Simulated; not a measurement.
# CH3AlCl2N: the cost of one run

Computed with an electronic-structure code. Level: RHF/def2-SVPD.

### Step 1. Where the work starts

SMILES `[Cl][Al]1[CH2][NH]1`, 7 atoms, charge 0, spin multiplicity 1.

Atoms are counted from 1 here; the program's logs count them from 0.

Bond lengths: Cl1–Al2 2.107 Å, Al2–C3 1.933 Å, Al2–N4 1.743 Å, C3–N4 1.531 Å, C3–H5 1.109 Å, C3–H6 1.109 Å, N4–H7 1.019 Å. Angles: Cl1–Al2–C3 166.1°, Cl1–Al2–N4 144.9°, C3–Al2–N4 48.9°, Al2–C3–N4 59.0°, Al2–C3–H5 122.7°, Al2–C3–H6 122.6°, N4–C3–H5 115.8°, N4–C3–H6 115.7°, H5–C3–H6 110.5°, Al2–N4–C3 72.0°, Al2–N4–H7 166.9°, C3–N4–H7 121.1°.

Geometry (Å):

```
atom    x (Å)    y (Å)    z (Å)
 Cl1  -1.4895  -2.8428   0.6381
 Al2  -0.5116  -1.0095   0.2857
  C3   0.3600   0.7099   0.4267
  N4   0.0970   0.0701  -0.9393
  H5   1.4266   0.8192   0.7113
  H6  -0.1958   1.6472   0.6330
  H7   0.3745   0.5379  -1.8012
```

This geometry comes from a loose relaxation at PBE in a small basis, which is not shown.

### Step 4. The grid

The probe is moved over the molecule's main plane (x and y are the axes of that plane, centred on the molecule).

- x of the probe's Cl atom: 13 values from −5.34 to 5.34 Å
- y of the probe's Cl atom: 11 values from −4.45 to 4.45 Å

Nothing else is relaxed (molecule and probe rigid). Energies count from molecule and probe far apart, each relaxed in its own basis (no counterpoise correction). Points are written as (first, second).

The probe Cl- moves over a plane: the molecule's main plane. The molecule is turned into the frame of its main axes, as the inputs below show.

(The set-up runs are not shown.)

### Step 5. Grid point (5.34 Å, 2.67 Å)

input.yaml reads:

```yaml
crystal:
  periodic: [false, false, false]
  atoms:
    - { symbol: Cl, position_ang: [2.385914, 0.030841, 2.1e-05] }
    - { symbol: Al, position_ang: [0.297099, 0.08385, -4.8e-05] }
    - { symbol: C, position_ang: [-1.512159, 0.682028, 1.7e-05] }
    - { symbol: "N", position_ang: [-1.170854, -0.796719, 1.0e-05] }
    - { symbol: H, position_ang: [-2.027048, 1.03232, -0.894411] }
    - { symbol: H, position_ang: [-2.026758, 1.032451, 0.89457] }
    - { symbol: H, position_ang: [-1.878056, -1.49686, 0.000265] }
    - { symbol: Cl, position_ang: [5.34, 2.67, 0.0] }
total_charge: -1
basis:
  gaussian: { orbitals: def2-SVPD }
hamiltonian:
  xc: hf
output:
  forces: true
```

Run with:

```sh
$ dft run input.yaml --threads 1 --pin off --max-ram 2560MiB --backend cpu --events-out ev --progress --plain --runs-dir out
```

What time and memory should one allow on 1 thread of Arm Neoverse V2, shared host?

About 3.6 s, with a peak of 0.29 GiB.
